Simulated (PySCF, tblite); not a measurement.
# C₂H₆FGeN: diradical character, part 2 of 4

tblite 0.8.0 and PySCF 2.14.0. Atoms count from 0. The steps go on from the part before.

## 7. Diradical character: HF/def2-SVP, geometry of multiplicity 3

The job: settings as JSON, then the geometry in Å.

```
{"job": {"kind": "bs", "xc": "HF", "basis": "def2-SVP", "rks": true, "grid": 1}, "charge": 0, "high_spin_multiplicity": 3}
Ge     1.984990    -0.261652     1.368551
F      2.530072     0.752981    -0.025315
N      0.067199    -0.159061     0.350863
C     -0.396033     1.144173     0.018106
C     -0.561803    -1.277458    -0.263032
H     -1.321359     1.149445    -0.579745
H      0.426523     1.647798    -0.524690
H     -0.531418     1.724852     0.947684
H     -0.158967    -2.215692     0.141106
H     -1.659105    -1.244047    -0.130990
H     -0.369252    -1.256197    -1.354467
```

With the program's defaults for keys left out, this is: HF/def2-SVP high-spin, broken-symmetry and restricted single points, gas phase.

Log:

```text
high-spin state, multiplicity 3
final grid: 90288 points
cycle   1  E = -2307.8647644842  dE = -4.537e-01  |g| = 4.901e-01  |ddm| = 2.242e+00
cycle   2  E = -2307.9705716165  dE = -1.058e-01  |g| = 3.145e-01  |ddm| = 6.623e-01
cycle   3  E = -2308.0087856572  dE = -3.821e-02  |g| = 6.486e-02  |ddm| = 2.261e-01
cycle   4  E = -2308.0143703396  dE = -5.585e-03  |g| = 2.370e-02  |ddm| = 1.336e-01
cycle   5  E = -2308.0151889220  dE = -8.186e-04  |g| = 1.098e-02  |ddm| = 4.529e-02
cycle   6  E = -2308.0154485868  dE = -2.597e-04  |g| = 4.519e-03  |ddm| = 3.212e-02
cycle   7  E = -2308.0154999174  dE = -5.133e-05  |g| = 2.252e-03  |ddm| = 1.645e-02
cycle   8  E = -2308.0155123527  dE = -1.244e-05  |g| = 1.155e-03  |ddm| = 7.795e-03
cycle   9  E = -2308.0155171220  dE = -4.769e-06  |g| = 5.348e-04  |ddm| = 5.557e-03
cycle  10  E = -2308.0155184589  dE = -1.337e-06  |g| = 2.803e-04  |ddm| = 2.940e-03
cycle  11  E = -2308.0155188895  dE = -4.306e-07  |g| = 1.452e-04  |ddm| = 1.772e-03
cycle  12  E = -2308.0155189946  dE = -1.051e-07  |g| = 7.188e-05  |ddm| = 9.192e-04
cycle  13  E = -2308.0155190142  dE = -1.959e-08  |g| = 2.936e-05  |ddm| = 4.297e-04
cycle  14  E = -2308.0155190164  dE = -2.166e-09  |g| = 1.344e-05  |ddm| = 1.241e-04
converged SCF energy = -2308.0155190164

broken-symmetry state, M_S = 0, start: spins of the second site flipped
final grid: 43032 points
cycle   1  E = -2308.0154191048  dE = -1.078e-02  |g| = 3.854e-02  |ddm| = 1.418e-01
cycle   2  E = -2308.0176788918  dE = -2.260e-03  |g| = 1.962e-02  |ddm| = 6.766e-02
cycle   3  E = -2308.0187057009  dE = -1.027e-03  |g| = 8.315e-03  |ddm| = 6.358e-02
cycle   4  E = -2308.0189232292  dE = -2.175e-04  |g| = 4.555e-03  |ddm| = 3.225e-02
cycle   5  E = -2308.0189842972  dE = -6.107e-05  |g| = 1.597e-03  |ddm| = 2.003e-02
cycle   6  E = -2308.0189961024  dE = -1.181e-05  |g| = 7.373e-04  |ddm| = 9.298e-03
cycle   7  E = -2308.0189980771  dE = -1.975e-06  |g| = 4.417e-04  |ddm| = 3.053e-03
cycle   8  E = -2308.0189990844  dE = -1.007e-06  |g| = 1.680e-04  |ddm| = 2.999e-03
cycle   9  E = -2308.0189992593  dE = -1.749e-07  |g| = 9.230e-05  |ddm| = 1.237e-03
cycle  10  E = -2308.0189993026  dE = -4.332e-08  |g| = 5.777e-05  |ddm| = 5.622e-04
cycle  11  E = -2308.0189993184  dE = -1.578e-08  |g| = 3.469e-05  |ddm| = 3.430e-04
cycle  12  E = -2308.0189993252  dE = -6.796e-09  |g| = 2.040e-05  |ddm| = 2.384e-04
converged SCF energy = -2308.0189993252

<S^2> high spin = 2.0404, broken symmetry = 0.9884
E(HS) - E(BS) = 763.84 cm-1
J_noodleman = -763.84 cm-1
J_unprojected = -381.92 cm-1
J_yamaguchi = -726.11 cm-1

restricted closed-shell singlet
final grid: 43032 points
cycle   1  E = -2307.9213339469  dE = -4.868e-02  |g| = 6.112e-01  |ddm| = 1.348e+00
cycle   2  E = -2307.9538676520  dE = -3.253e-02  |g| = 5.014e-01  |ddm| = 9.051e-01
cycle   3  E = -2308.0082263390  dE = -5.436e-02  |g| = 2.137e-02  |ddm| = 3.832e-01
cycle   4  E = -2308.0085264971  dE = -3.002e-04  |g| = 8.278e-03  |ddm| = 4.390e-02
cycle   5  E = -2308.0085987462  dE = -7.225e-05  |g| = 4.212e-03  |ddm| = 2.041e-02
cycle   6  E = -2308.0086318657  dE = -3.312e-05  |g| = 2.349e-03  |ddm| = 1.571e-02
cycle   7  E = -2308.0086442993  dE = -1.243e-05  |g| = 1.087e-03  |ddm| = 1.163e-02
cycle   8  E = -2308.0086465684  dE = -2.269e-06  |g| = 2.517e-04  |ddm| = 5.879e-03
cycle   9  E = -2308.0086466858  dE = -1.174e-07  |g| = 6.803e-05  |ddm| = 1.317e-03
cycle  10  E = -2308.0086466931  dE = -7.299e-09  |g| = 2.832e-05  |ddm| = 3.193e-04
converged SCF energy = -2308.0086466931
```

Run time: 8.5 s. Hardware: 1 thread of Intel Xeon at 2.50GHz, shared host; peak memory 0.48 GiB.

In short:

| quantity | value |
| --- | --- |
| J (Yamaguchi) | -726 cm⁻¹ |
| low less high spin, projected | -4.2 kcal/mol |
| closed shell less high spin (no spin gap: the broken-symmetry state lies far lower) | 4.3 kcal/mol |

## 8. Diradical character: PBE0/def2-SVP, geometry of multiplicity 3

The job, as its differences from that of step 7:

```diff
@@ -1,2 +1,2 @@
-{"job": {"kind": "bs", "xc": "HF", "basis": "def2-SVP", "rks": true, "grid": 1}, "charge": 0, "high_spin_multiplicity": 3}
+{"job": {"kind": "bs", "xc": "PBE0", "basis": "def2-SVP", "rks": true, "grid": 1}, "charge": 0, "high_spin_multiplicity": 3}
 Ge     1.984990    -0.261652     1.368551
```

Method: PBE0/def2-SVP high-spin, broken-symmetry and restricted single points, gas phase.

Log:

```text
high-spin state, multiplicity 3
final grid: 43032 points
cycle   1  E = -2310.4091910001  dE = -2.661e-02  |g| = 1.262e-01  |ddm| = 4.309e-01
cycle   2  E = -2310.4068530933  dE =  2.338e-03  |g| = 1.483e-01  |ddm| = 1.951e-01
cycle   3  E = -2310.4141270387  dE = -7.274e-03  |g| = 3.059e-02  |ddm| = 1.181e-01
cycle   4  E = -2310.4144404151  dE = -3.134e-04  |g| = 5.486e-03  |ddm| = 2.215e-02
cycle   5  E = -2310.4144644341  dE = -2.402e-05  |g| = 2.228e-03  |ddm| = 1.077e-02
cycle   6  E = -2310.4144690776  dE = -4.644e-06  |g| = 6.487e-04  |ddm| = 5.237e-03
cycle   7  E = -2310.4144693725  dE = -2.949e-07  |g| = 4.103e-04  |ddm| = 1.284e-03
cycle   8  E = -2310.4144694892  dE = -1.168e-07  |g| = 9.941e-05  |ddm| = 6.550e-04
cycle   9  E = -2310.4144695036  dE = -1.441e-08  |g| = 3.527e-05  |ddm| = 2.935e-04
cycle  10  E = -2310.4144695056  dE = -1.949e-09  |g| = 1.592e-05  |ddm| = 1.059e-04
converged SCF energy = -2310.4144695056

broken-symmetry state, M_S = 0, start: spins of the second site flipped
final grid: 43032 points
cycle   1  E = -2310.4281149263  dE = -1.739e-02  |g| = 1.413e-01  |ddm| = 7.698e-01
cycle   2  E = -2310.3880283943  dE =  4.009e-02  |g| = 3.026e-01  |ddm| = 4.824e-01
cycle   3  E = -2310.4415544905  dE = -5.353e-02  |g| = 6.836e-02  |ddm| = 4.352e-01
cycle   4  E = -2310.4442960376  dE = -2.742e-03  |g| = 4.846e-02  |ddm| = 1.190e-01
cycle   5  E = -2310.4460025731  dE = -1.707e-03  |g| = 2.885e-02  |ddm| = 8.822e-02
cycle   6  E = -2310.4471853786  dE = -1.183e-03  |g| = 8.049e-03  |ddm| = 1.104e-01
cycle   7  E = -2310.4475496686  dE = -3.643e-04  |g| = 4.243e-03  |ddm| = 7.300e-02
cycle   8  E = -2310.4476920132  dE = -1.423e-04  |g| = 3.982e-03  |ddm| = 4.436e-02
cycle   9  E = -2310.4478351587  dE = -1.431e-04  |g| = 3.643e-03  |ddm| = 7.232e-02
cycle  10  E = -2310.4478604410  dE = -2.528e-05  |g| = 1.424e-03  |ddm| = 1.407e-02
cycle  11  E = -2310.4479058393  dE = -4.540e-05  |g| = 2.286e-03  |ddm| = 5.075e-02
cycle  12  E = -2310.4479226255  dE = -1.679e-05  |g| = 1.876e-03  |ddm| = 2.698e-02
cycle  13  E = -2310.4479357667  dE = -1.314e-05  |g| = 1.750e-03  |ddm| = 3.488e-02
cycle  14  E = -2310.4479412581  dE = -5.491e-06  |g| = 1.058e-03  |ddm| = 1.888e-02
cycle  15  E = -2310.4479449877  dE = -3.730e-06  |g| = 7.774e-04  |ddm| = 2.707e-02
cycle  16  E = -2310.4479458022  dE = -8.146e-07  |g| = 3.905e-04  |ddm| = 1.100e-02
cycle  17  E = -2310.4479459801  dE = -1.779e-07  |g| = 5.615e-05  |ddm| = 4.158e-03
cycle  18  E = -2310.4479459949  dE = -1.478e-08  |g| = 5.763e-05  |ddm| = 1.579e-03
cycle  19  E = -2310.4479459979  dE = -3.015e-09  |g| = 1.774e-05  |ddm| = 1.418e-04
converged SCF energy = -2310.4479459979

<S^2> high spin = 2.0101, broken symmetry = 0.0000
E(HS) - E(BS) = 7347.24 cm-1
J_noodleman = -7347.24 cm-1
J_unprojected = -3673.62 cm-1
J_yamaguchi = -3655.22 cm-1

restricted closed-shell singlet
final grid: 43032 points
cycle   1  E = -2308.7078453781  dE =  1.616e+00  |g| = 2.112e+00  |ddm| = 2.805e+00
cycle   2  E = -2296.6686237232  dE =  1.204e+01  |g| = 6.129e+00  |ddm| = 7.718e+00
cycle   3  E = -2309.3898832325  dE = -1.272e+01  |g| = 2.102e+00  |ddm| = 6.768e+00
cycle   4  E = -2310.2206092716  dE = -8.307e-01  |g| = 9.536e-01  |ddm| = 1.657e+00
cycle   5  E = -2310.3698780291  dE = -1.493e-01  |g| = 5.010e-01  |ddm| = 6.553e-01
cycle   6  E = -2310.4299079821  dE = -6.003e-02  |g| = 2.615e-01  |ddm| = 4.916e-01
cycle   7  E = -2310.4471886059  dE = -1.728e-02  |g| = 4.498e-02  |ddm| = 2.599e-01
cycle   8  E = -2310.4478782340  dE = -6.896e-04  |g| = 1.292e-02  |ddm| = 8.595e-02
cycle   9  E = -2310.4479022880  dE = -2.405e-05  |g| = 1.208e-02  |ddm| = 2.564e-02
cycle  10  E = -2310.4479409166  dE = -3.863e-05  |g| = 3.776e-03  |ddm| = 1.076e-02
cycle  11  E = -2310.4479455627  dE = -4.646e-06  |g| = 1.123e-03  |ddm| = 6.813e-03
cycle  12  E = -2310.4479459971  dE = -4.344e-07  |g| = 1.209e-04  |ddm| = 2.352e-03
cycle  13  E = -2310.4479460017  dE = -4.635e-09  |g| = 4.308e-05  |ddm| = 2.169e-04
converged SCF energy = -2310.4479460017
```

Wall time 44 s (1 thread of Intel Xeon at 2.50GHz, shared host); peak memory 0.48 GiB.

The broken-symmetry state collapsed to a closed shell, so its J has no meaning.

Key values:

| quantity | value |
| --- | --- |
| closed shell less high spin | -21.0 kcal/mol |

## 9. Diradical character: TPSSh/def2-SVP, geometry of multiplicity 3

The job, as its differences from that of step 8:

```diff
@@ -1,2 +1,2 @@
-{"job": {"kind": "bs", "xc": "PBE0", "basis": "def2-SVP", "rks": true, "grid": 1}, "charge": 0, "high_spin_multiplicity": 3}
+{"job": {"kind": "bs", "xc": "TPSSh", "basis": "def2-SVP", "rks": true, "grid": 2}, "charge": 0, "high_spin_multiplicity": 3}
 Ge     1.984990    -0.261652     1.368551
```

With the program's defaults for keys left out, this is: TPSSh/def2-SVP high-spin, broken-symmetry and restricted single points, gas phase.

Log:

```text
high-spin state, multiplicity 3
final grid: 90288 points
cycle   1  E = -2310.9013653247  dE = -2.834e-02  |g| = 1.768e-01  |ddm| = 5.062e-01
cycle   2  E = -2310.8891789041  dE =  1.219e-02  |g| = 2.506e-01  |ddm| = 2.889e-01
cycle   3  E = -2310.9094497742  dE = -2.027e-02  |g| = 5.543e-02  |ddm| = 2.059e-01
cycle   4  E = -2310.9104252408  dE = -9.755e-04  |g| = 7.570e-03  |ddm| = 3.991e-02
cycle   5  E = -2310.9104526364  dE = -2.740e-05  |g| = 2.484e-03  |ddm| = 1.266e-02
cycle   6  E = -2310.9104564066  dE = -3.770e-06  |g| = 1.389e-03  |ddm| = 4.863e-03
cycle   7  E = -2310.9104574300  dE = -1.023e-06  |g| = 5.184e-04  |ddm| = 1.929e-03
cycle   8  E = -2310.9104575863  dE = -1.563e-07  |g| = 1.304e-04  |ddm| = 7.411e-04
cycle   9  E = -2310.9104575981  dE = -1.182e-08  |g| = 5.105e-05  |ddm| = 2.163e-04
cycle  10  E = -2310.9104575999  dE = -1.774e-09  |g| = 1.957e-05  |ddm| = 7.893e-05
converged SCF energy = -2310.9104575999

broken-symmetry state, M_S = 0, start: spins of the second site flipped
final grid: 90288 points
cycle   1  E = -2310.8668699696  dE =  3.986e-02  |g| = 3.479e-01  |ddm| = 1.136e+00
cycle   2  E = -2309.3927569837  dE =  1.474e+00  |g| = 1.400e+00  |ddm| = 1.893e+00
cycle   3  E = -2310.9396369548  dE = -1.547e+00  |g| = 8.724e-02  |ddm| = 1.713e+00
cycle   4  E = -2310.9449105659  dE = -5.274e-03  |g| = 3.786e-02  |ddm| = 2.164e-01
cycle   5  E = -2310.9456646235  dE = -7.541e-04  |g| = 1.795e-02  |ddm| = 4.365e-02
cycle   6  E = -2310.9458105851  dE = -1.460e-04  |g| = 5.589e-03  |ddm| = 1.408e-02
cycle   7  E = -2310.9458279721  dE = -1.739e-05  |g| = 1.442e-03  |ddm| = 5.597e-03
cycle   8  E = -2310.9458293163  dE = -1.344e-06  |g| = 4.252e-04  |ddm| = 2.270e-03
cycle   9  E = -2310.9458295668  dE = -2.505e-07  |g| = 5.564e-04  |ddm| = 1.835e-03
cycle  10  E = -2310.9458300300  dE = -4.632e-07  |g| = 4.203e-04  |ddm| = 2.011e-03
cycle  11  E = -2310.9458307747  dE = -7.447e-07  |g| = 2.243e-04  |ddm| = 3.844e-03
cycle  12  E = -2310.9458314382  dE = -6.635e-07  |g| = 1.569e-04  |ddm| = 4.430e-03
cycle  13  E = -2310.9458321870  dE = -7.489e-07  |g| = 1.350e-04  |ddm| = 6.451e-03
cycle  14  E = -2310.9458330506  dE = -8.636e-07  |g| = 7.170e-05  |ddm| = 1.227e-02
cycle  15  E = -2310.9458332575  dE = -2.069e-07  |g| = 7.357e-05  |ddm| = 6.759e-03
cycle  16  E = -2310.9458332892  dE = -3.174e-08  |g| = 5.692e-05  |ddm| = 1.991e-03
cycle  17  E = -2310.9458333027  dE = -1.350e-08  |g| = 1.308e-05  |ddm| = 1.089e-03
cycle  18  E = -2310.9458333122  dE = -9.506e-09  |g| = 3.064e-05  |ddm| = 1.681e-03
converged SCF energy = -2310.9458333122

<S^2> high spin = 2.0097, broken symmetry = 0.0178
E(HS) - E(BS) = 7764.07 cm-1
J_noodleman = -7764.07 cm-1
J_unprojected = -3882.04 cm-1
J_yamaguchi = -3897.78 cm-1

restricted closed-shell singlet
final grid: 90288 points
cycle   1  E = -2308.8994892035  dE =  1.921e+00  |g| = 2.253e+00  |ddm| = 2.953e+00
cycle   2  E = -2293.2392366802  dE =  1.566e+01  |g| = 7.417e+00  |ddm| = 8.290e+00
cycle   3  E = -2309.0424151393  dE = -1.580e+01  |g| = 2.757e+00  |ddm| = 7.075e+00
cycle   4  E = -2310.4945712645  dE = -1.452e+00  |g| = 1.342e+00  |ddm| = 2.227e+00
cycle   5  E = -2310.7962941087  dE = -3.017e-01  |g| = 7.068e-01  |ddm| = 1.062e+00
cycle   6  E = -2310.9130991726  dE = -1.168e-01  |g| = 3.626e-01  |ddm| = 7.545e-01
cycle   7  E = -2310.9443859344  dE = -3.129e-02  |g| = 7.411e-02  |ddm| = 3.578e-01
cycle   8  E = -2310.9457256408  dE = -1.340e-03  |g| = 1.863e-02  |ddm| = 9.099e-02
cycle   9  E = -2310.9457721573  dE = -4.652e-05  |g| = 1.364e-02  |ddm| = 4.692e-02
cycle  10  E = -2310.9458267047  dE = -5.455e-05  |g| = 2.807e-03  |ddm| = 1.383e-02
cycle  11  E = -2310.9458288021  dE = -2.097e-06  |g| = 8.613e-04  |ddm| = 3.042e-03
cycle  12  E = -2310.9458290224  dE = -2.202e-07  |g| = 1.406e-04  |ddm| = 1.070e-03
cycle  13  E = -2310.9458290272  dE = -4.807e-09  |g| = 3.445e-05  |ddm| = 1.549e-04
converged SCF energy = -2310.9458290272
```

It took 2 min on 1 thread of Intel Xeon at 2.50GHz, shared host; peak memory 0.56 GiB.

The broken-symmetry state collapsed to a closed shell, so its J has no meaning.

In short:

| quantity | value |
| --- | --- |
| closed shell less high spin | -22.2 kcal/mol |

## 10. Diradical character: CASSCF and SC-NEVPT2/6-31G (2,2), geometry of multiplicity 3

The job, as its differences from that of step 9:

```diff
@@ -1,2 +1,2 @@
-{"job": {"kind": "bs", "xc": "TPSSh", "basis": "def2-SVP", "rks": true, "grid": 2}, "charge": 0, "high_spin_multiplicity": 3}
+{"job": {"kind": "cas", "basis": "6-31G", "active": "natural", "max": 8, "xc": "PBE", "x2c": false}, "charge": 0, "high_spin_multiplicity": 3}
 Ge     1.984990    -0.261652     1.368551
```

Level: CASSCF and SC-NEVPT2/6-31G spin states, gas phase.

Log:

```text
start orbitals: natural orbitals of the high-spin PBE determinant (converged)
active space: 2 electrons in 2 orbitals, 32 closed; orbitals optimised for multiplicities 3 1
macro   0  E = -2307.9968436501  dE =  0.000e+00  |g| = 8.818e-01
macro   1  E = -2308.0429482064  dE = -4.610e-02  |g| = 2.440e-01
macro   2  E = -2308.0488847661  dE = -5.937e-03  |g| = 1.453e-01
macro   3  E = -2308.0498578816  dE = -9.731e-04  |g| = 3.617e-02
macro   4  E = -2308.0499881091  dE = -1.302e-04  |g| = 1.763e-02
macro   5  E = -2308.0500037280  dE = -1.562e-05  |g| = 4.664e-03
macro   6  E = -2308.0500077887  dE = -4.061e-06  |g| = 2.401e-03
macro   7  E = -2308.0500105935  dE = -2.805e-06  |g| = 2.682e-03
macro   8  E = -2308.0500116405  dE = -1.047e-06  |g| = 1.347e-03
macro   9  E = -2308.0500119357  dE = -2.953e-07  |g| = 3.577e-04
macro  10  E = -2308.0500119988  dE = -6.308e-08  |g| = 2.684e-04
CASSCF converged, mean energy = -2308.0500119988
2S+1 = 3  root 0  E(CAS) = -2308.04569849  E(NEVPT2) = -2308.63199494  occupations 1.000 1.000
2S+1 = 1  root 0  E(CAS) = -2308.05432550  E(NEVPT2) = -2308.64678053  occupations 1.407 0.593
2S+1 = 1  root 1  E(CAS) = -2307.90186119  E(NEVPT2) = -2308.70895087  occupations 1.995 0.005
2S+1 = 1  root 2  E(CAS) = -2307.62427111  E(NEVPT2) = -2308.37621832  occupations 2.000 0.000
D(spin-spin) = -0.0882 cm-1, E/D = 0.135
D(spin-orbit) = -0.0080 cm-1, D(total) = -0.0845 cm-1, E/D = 0.095
```

Run time: 36 s. Hardware: 1 thread of Intel Xeon at 2.50GHz, shared host; peak memory 0.43 GiB.

J and the spin gap of this run are not to be taken as properties: root 1 of multiplicity 1 falls 39 kcal/mol below the states compared once NEVPT2 is added, so the orbitals were not made for the lowest state.

## 11. Diradical character: B3LYP/def2-SVP, other SCF options, geometry of multiplicity 3

The job, as its differences from that of step 10:

```diff
@@ -1,2 +1,2 @@
-{"job": {"kind": "cas", "basis": "6-31G", "active": "natural", "max": 8, "xc": "PBE", "x2c": false}, "charge": 0, "high_spin_multiplicity": 3}
+{"job": {"kind": "bs", "xc": "B3LYP", "basis": "def2-SVP", "rks": true, "grid": 1, "scf": {"damp": 0.5, "max_cycle": 66}}, "charge": 0, "high_spin_multiplicity": 3}
 Ge     1.984990    -0.261652     1.368551
```

Method: B3LYP/def2-SVP high-spin, broken-symmetry and restricted single points, gas phase.

Log:

```text
high-spin state, multiplicity 3
damping 0.50 in the first 6 cycles
final grid: 43032 points
cycle   1  E = -2310.8753128737  dE = -4.587e-01  |g| = 5.360e-01  |ddm| = 2.281e+00
cycle   2  E = -2310.9628055881  dE = -8.749e-02  |g| = 2.109e-01  |ddm| = 4.992e-01
cycle   3  E = -2310.9753049557  dE = -1.250e-02  |g| = 9.765e-02  |ddm| = 1.979e-01
cycle   4  E = -2310.9786315007  dE = -3.327e-03  |g| = 4.876e-02  |ddm| = 1.090e-01
cycle   5  E = -2310.9794239221  dE = -7.924e-04  |g| = 2.268e-02  |ddm| = 4.542e-02
cycle   6  E = -2310.9791545589  dE =  2.694e-04  |g| = 3.991e-02  |ddm| = 5.097e-02
cycle   7  E = -2310.9777193812  dE =  1.435e-03  |g| = 7.533e-02  |ddm| = 8.079e-02
cycle   8  E = -2310.9797413493  dE = -2.022e-03  |g| = 9.189e-04  |ddm| = 5.226e-02
cycle   9  E = -2310.9797425610  dE = -1.212e-06  |g| = 4.278e-04  |ddm| = 2.504e-03
cycle  10  E = -2310.9797426385  dE = -7.754e-08  |g| = 2.786e-04  |ddm| = 6.661e-04
cycle  11  E = -2310.9797426810  dE = -4.249e-08  |g| = 4.250e-05  |ddm| = 3.195e-04
cycle  12  E = -2310.9797426830  dE = -1.961e-09  |g| = 1.814e-05  |ddm| = 9.556e-05
converged SCF energy = -2310.9797426830

broken-symmetry state, M_S = 0, start: spins of the second site flipped
damping 0.50 in the first 6 cycles
final grid: 43032 points
cycle   1  E = -2310.9610965943  dE =  1.567e-02  |g| = 2.980e-01  |ddm| = 1.076e+00
cycle   2  E = -2310.9261135116  dE =  3.498e-02  |g| = 3.696e-01  |ddm| = 8.814e-01
cycle   3  E = -2310.9106182541  dE =  1.550e-02  |g| = 4.431e-01  |ddm| = 1.001e+00
cycle   4  E = -2310.8619671947  dE =  4.865e-02  |g| = 5.070e-01  |ddm| = 1.063e+00
cycle   5  E = -2310.8699026873  dE = -7.935e-03  |g| = 5.285e-01  |ddm| = 1.130e+00
cycle   6  E = -2308.9544674424  dE =  1.915e+00  |g| = 1.628e+00  |ddm| = 2.088e+00
cycle   7  E = -2292.8217202324  dE =  1.613e+01  |g| = 5.254e+00  |ddm| = 5.705e+00
cycle   8  E = -2309.2159861106  dE = -1.639e+01  |g| = 1.919e+00  |ddm| = 4.836e+00
cycle   9  E = -2310.5932197034  dE = -1.377e+00  |g| = 9.407e-01  |ddm| = 1.510e+00
cycle  10  E = -2310.8722945129  dE = -2.791e-01  |g| = 4.953e-01  |ddm| = 6.666e-01
cycle  11  E = -2310.9880036686  dE = -1.157e-01  |g| = 2.420e-01  |ddm| = 4.972e-01
cycle  12  E = -2311.0159391901  dE = -2.794e-02  |g| = 5.491e-02  |ddm| = 2.338e-01
cycle  13  E = -2311.0175960250  dE = -1.657e-03  |g| = 1.009e-02  |ddm| = 7.583e-02
cycle  14  E = -2311.0176210228  dE = -2.500e-05  |g| = 1.010e-02  |ddm| = 2.850e-02
cycle  15  E = -2311.0176740565  dE = -5.303e-05  |g| = 3.061e-03  |ddm| = 8.394e-03
cycle  16  E = -2311.0176795078  dE = -5.451e-06  |g| = 7.171e-04  |ddm| = 4.218e-03
cycle  17  E = -2311.0176798287  dE = -3.209e-07  |g| = 1.378e-04  |ddm| = 1.191e-03
cycle  18  E = -2311.0176798392  dE = -1.049e-08  |g| = 3.087e-05  |ddm| = 1.594e-04
cycle  19  E = -2311.0176798407  dE = -1.541e-09  |g| = 1.481e-05  |ddm| = 8.740e-05
converged SCF energy = -2311.0176798407

<S^2> high spin = 2.0077, broken symmetry = 0.0000
E(HS) - E(BS) = 8326.24 cm-1
J_noodleman = -8326.24 cm-1
J_unprojected = -4163.12 cm-1
J_yamaguchi = -4147.18 cm-1

restricted closed-shell singlet
damping 0.50 in the first 6 cycles
final grid: 43032 points
cycle   1  E = -2309.1111449654  dE =  1.782e+00  |g| = 2.202e+00  |ddm| = 2.888e+00
cycle   2  E = -2310.0921745263  dE = -9.810e-01  |g| = 1.914e+00  |ddm| = 3.546e+00
cycle   3  E = -2310.0614982397  dE =  3.068e-02  |g| = 1.652e+00  |ddm| = 3.057e+00
cycle   4  E = -2310.4079057229  dE = -3.464e-01  |g| = 1.540e+00  |ddm| = 2.839e+00
cycle   5  E = -2310.2300554397  dE =  1.779e-01  |g| = 1.526e+00  |ddm| = 2.735e+00
cycle   6  E = -2308.2922285191  dE =  1.938e+00  |g| = 3.304e+00  |ddm| = 4.300e+00
cycle   7  E = -2292.6839602995  dE =  1.561e+01  |g| = 5.023e+00  |ddm| = 1.465e+01
cycle   8  E = -2310.0117576071  dE = -1.733e+01  |g| = 1.678e+00  |ddm| = 1.469e+01
cycle   9  E = -2310.4557278830  dE = -4.440e-01  |g| = 1.577e+00  |ddm| = 3.445e+00
cycle  10  E = -2310.9932400636  dE = -5.375e-01  |g| = 3.303e-01  |ddm| = 1.230e+00
cycle  11  E = -2310.9341893434  dE =  5.905e-02  |g| = 5.869e-01  |ddm| = 8.930e-01
cycle  12  E = -2311.0174884605  dE = -8.330e-02  |g| = 2.415e-02  |ddm| = 5.984e-01
cycle  13  E = -2311.0174122400  dE =  7.622e-05  |g| = 3.033e-02  |ddm| = 7.387e-02
cycle  14  E = -2311.0176605976  dE = -2.484e-04  |g| = 8.095e-03  |ddm| = 2.538e-02
cycle  15  E = -2311.0176786152  dE = -1.802e-05  |g| = 2.192e-03  |ddm| = 8.500e-03
cycle  16  E = -2311.0176798519  dE = -1.237e-06  |g| = 2.307e-04  |ddm| = 2.394e-03
cycle  17  E = -2311.0176798650  dE = -1.314e-08  |g| = 6.236e-05  |ddm| = 2.868e-04
cycle  18  E = -2311.0176798660  dE = -1.029e-09  |g| = 1.460e-05  |ddm| = 6.907e-05
converged SCF energy = -2311.0176798660
```

Wall time 52 s (1 thread of Intel Xeon at 2.50GHz, shared host); peak memory 0.53 GiB.

The broken-symmetry state collapsed to a closed shell, so its J has no meaning.

From this job:

| quantity | value |
| --- | --- |
| closed shell less high spin | -23.8 kcal/mol |

(Part 2 of 4 ends here.)
